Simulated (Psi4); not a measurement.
# SCAN/aug-cc-pVDZ (sweep point 3) run of CHClFGeN (SMILES N#[C][GeH]([F])[Cl])

Aim: the vertical ionisation energy of CHClFGeN at SCAN/aug-cc-pVDZ (sweep point 3), from 2 runs. 

The calculation is run with Psi4 1.11.

4 further runs of the same task are left out: 4 set aside as unsound or not needed.

### 1 The molecule

CHClFGeN: 6 atoms, total charge 0, spin state singlet. As SMILES, `N#[C][GeH]([F])[Cl]`. The shape is that of a PBE0-D4/def2-TZVP optimisation.

Bond lengths: N1–C2 1.151 Å, C2–Ge3 1.913 Å, Ge3–F4 1.718 Å, Ge3–Cl5 2.113 Å, Ge3–H6 1.520 Å. Angles: N1–C2–Ge3 178.0°, C2–Ge3–F4 105.5°, C2–Ge3–Cl5 108.2°, F4–Ge3–Cl5 107.8°, C2–Ge3–H6 113.0°, F4–Ge3–H6 109.5°, Cl5–Ge3–H6 112.5°.

### 2 A single-point energy at SCAN/aug-cc-pVDZ (sweep point 3)

input.in reads:

```
memory 1600 MB

molecule geom {
  0 1
  N     -1.036900    -2.307000     0.030700
  C     -0.544000    -1.267300     0.040100
  Ge     0.237100     0.477900     0.107700
  F      1.896000     0.253800    -0.276600
  Cl    -0.627600     1.648100    -1.423900
  H      0.117300     1.130400     1.475800
  units angstrom
  symmetry c1
}

set globals {
  basis                aug-cc-pVDZ
  puream               true
  scf_type             pk
  dft_radial_points    35
  dft_spherical_points 110
}

e_tot, wfn = energy('scan', return_wfn=True)
```

Launch:

```bash
$ psi4 -i input.in -o input.out -n 1
```

input.out:

```text
[...]
  Running in c1 symmetry.
[...]
  Nuclear repulsion =  429.988124813703280
[...]
  Multiplicity = 1
[...]
  Nalpha       = 36
  Nbeta        = 36
[...]
    Number of basis functions: 141
[...]
   @RKS iter   1: -2729.93377195364292   -2.84239e+00   9.91559e-03 DIIS/ADIIS
[...]
   @RKS iter  11: -2730.75660048434293   -9.80162e-09   3.20945e-07 DIIS
[...]
    Orbital Energies [Eh]
    ---------------------
    Doubly Occupied:
       1A   -398.401764     2A   -101.338842     3A    -49.795964
       4A    -44.286817     5A    -44.286622     6A    -44.286275
       7A    -24.556198     8A    -14.198246     9A    -10.118014
      10A     -9.431209    11A     -7.161020    12A     -7.149903
      13A     -7.149295    14A     -6.327956    15A     -4.473174
      16A     -4.472096    17A     -4.468832    18A     -1.277286
      19A     -1.264159    20A     -1.261123    21A     -1.260093
      22A     -1.259681    23A     -1.147128    24A     -0.910355
      25A     -0.827517    26A     -0.610030    27A     -0.484058
      28A     -0.447262    29A     -0.436041    30A     -0.398003
      31A     -0.381806    32A     -0.358356    33A     -0.352150
      34A     -0.350843    35A     -0.335967    36A     -0.328188
[...]
  @RKS Final Energy: -2730.75660048434293
   => Energetics <=
    Nuclear Repulsion Energy =            429.9881248137032799
    One-Electron Energy =               -4649.4319302087324104
    Two-Electron Energy =                1619.3140626858680662
    DFT Exchange-Correlation Energy =    -130.6268577751823159
    Empirical Dispersion Energy =           0.0000000000000000
    VV10 Nonlocal Energy =                  0.0000000000000000
    Total Energy =                      -2730.7566004843429255
[...]
 Multipole Moments:
 ------------------------------------------------------------------------------------
     Multipole            Electronic (a.u.)      Nuclear  (a.u.)        Total (a.u.)
 ------------------------------------------------------------------------------------
 L = 1.  Multiply by 2.5417464519 to convert [e a0] to [Debye]
 Dipole X            :          2.6320406           -2.6142108            0.0178298
 Dipole Y            :          2.7547270           -1.7438517            1.0108752
 Dipole Z            :          1.6251640           -1.0327595            0.5924045
 Magnitude           :                                                    1.1718061
[...]
```

Run time: 65 s. Hardware: 1 thread of Intel Xeon Platinum 8259CL at 2.50GHz (Skylake/Cascade Lake), shared host; peak memory 1.3 GiB.

### 3 The doublet cation

calc.inp reads:

```
memory 1600 MB

molecule geom {
  1 2
  N     -1.036900    -2.307000     0.030700
  C     -0.544000    -1.267300     0.040100
  Ge     0.237100     0.477900     0.107700
  F      1.896000     0.253800    -0.276600
  Cl    -0.627600     1.648100    -1.423900
  H      0.117300     1.130400     1.475800
  symmetry c1
}

set {
  reference uks
  puream true
  scf_type pk
  dft_radial_points 35
  dft_spherical_points 110
  maxiter 100
}

energy_value, wavefunction = energy('scan/aug-cc-pVDZ', return_wfn=True)
```

Launch:

```bash
$ psi4 calc.inp calc.out -n 1
```

calc.out:

```text
[...]
  Running in c1 symmetry.
[...]
  Nuclear repulsion =  429.988124813703280
[...]
  Multiplicity = 2
[...]
  Nalpha       = 36
  Nbeta        = 35
[...]
    Number of basis functions: 141
[...]
   @UKS iter   1: -2729.36267299326028   -2.27129e+00   1.02694e-02 ADIIS/DIIS
[...]
   @UKS iter  19: -2730.31527238825129   -6.94813e-08   7.95457e-07 DIIS
[...]
   @S^2 Observed:                7.537358399E-01
[...]
    Orbital Energies [Eh]
    ---------------------
    Alpha Occupied:
       1A   -398.628662     2A   -101.607367     3A    -50.022926
       4A    -44.513916     5A    -44.513715     6A    -44.512964
       7A    -24.767070     8A    -14.456670     9A    -10.364155
      10A     -9.695453    11A     -7.422818    12A     -7.420494
      13A     -7.410926    14A     -6.553879    15A     -4.698893
      16A     -4.697450    17A     -4.695418    18A     -1.500317
      19A     -1.490141    20A     -1.488025    21A     -1.485676
      22A     -1.485255    23A     -1.356277    24A     -1.145398
      25A     -1.075597    26A     -0.837507    27A     -0.708971
      28A     -0.660065    29A     -0.658612    30A     -0.617231
      31A     -0.601412    32A     -0.595313    33A     -0.580467
      34A     -0.578394    35A     -0.576254    36A     -0.567784
[...]
  @UKS Final Energy: -2730.31527238825129
   => Energetics <=
    Nuclear Repulsion Energy =            429.9881248137032799
    One-Electron Energy =               -4632.7652362820845156
    Two-Electron Energy =                1602.7060021740762750
    DFT Exchange-Correlation Energy =    -130.2441630939464119
    Empirical Dispersion Energy =           0.0000000000000000
    VV10 Nonlocal Energy =                  0.0000000000000000
    Total Energy =                      -2730.3152723882512873
[...]
 Multipole Moments:
 ------------------------------------------------------------------------------------
     Multipole            Electronic (a.u.)      Nuclear  (a.u.)        Total (a.u.)
 ------------------------------------------------------------------------------------
 L = 1.  Multiply by 2.5417464519 to convert [e a0] to [Debye]
 Dipole X            :          1.8521432           -2.6142108           -0.7620676
 Dipole Y            :          2.3196577           -1.7438517            0.5758059
 Dipole Z            :          1.5076260           -1.0327595            0.4748664
 Magnitude           :                                                    1.0666760
[...]
```

It took 80 s on 1 thread of Intel Xeon Platinum 8259CL at 2.50GHz (Skylake/Cascade Lake), shared host; peak memory 1.3 GiB.

### 4 Outcome

At SCAN/aug-cc-pVDZ (sweep point 3):

| quantity | value |
| --- | --- |
| singlet CHClFGeN: total energy | -2730.75660 Eh |
| singlet CHClFGeN: dipole moment | 2.98 D |
| singlet CHClFGeN: HOMO energy | -8.93 eV |
| singlet CHClFGeN: LUMO energy | -2.36 eV |
| singlet CHClFGeN: HOMO–LUMO gap | 6.57 eV |
| doublet cation: total energy | -2730.31527 Eh |
| doublet cation: HOMO energy (highest over α and β) | -15.20 eV |
| doublet cation: LUMO energy (lowest over α and β) | -14.97 eV |
| doublet cation: ⟨S²⟩ | 0.754 |
| vertical ionisation energy (to the doublet cation) | 12.009 eV |

What this shows: Removing an electron at fixed nuclei costs 12.01 eV (1159 kJ/mol). The negative HOMO energy of the first species, 8.93 eV, lies 3.08 eV below that difference.
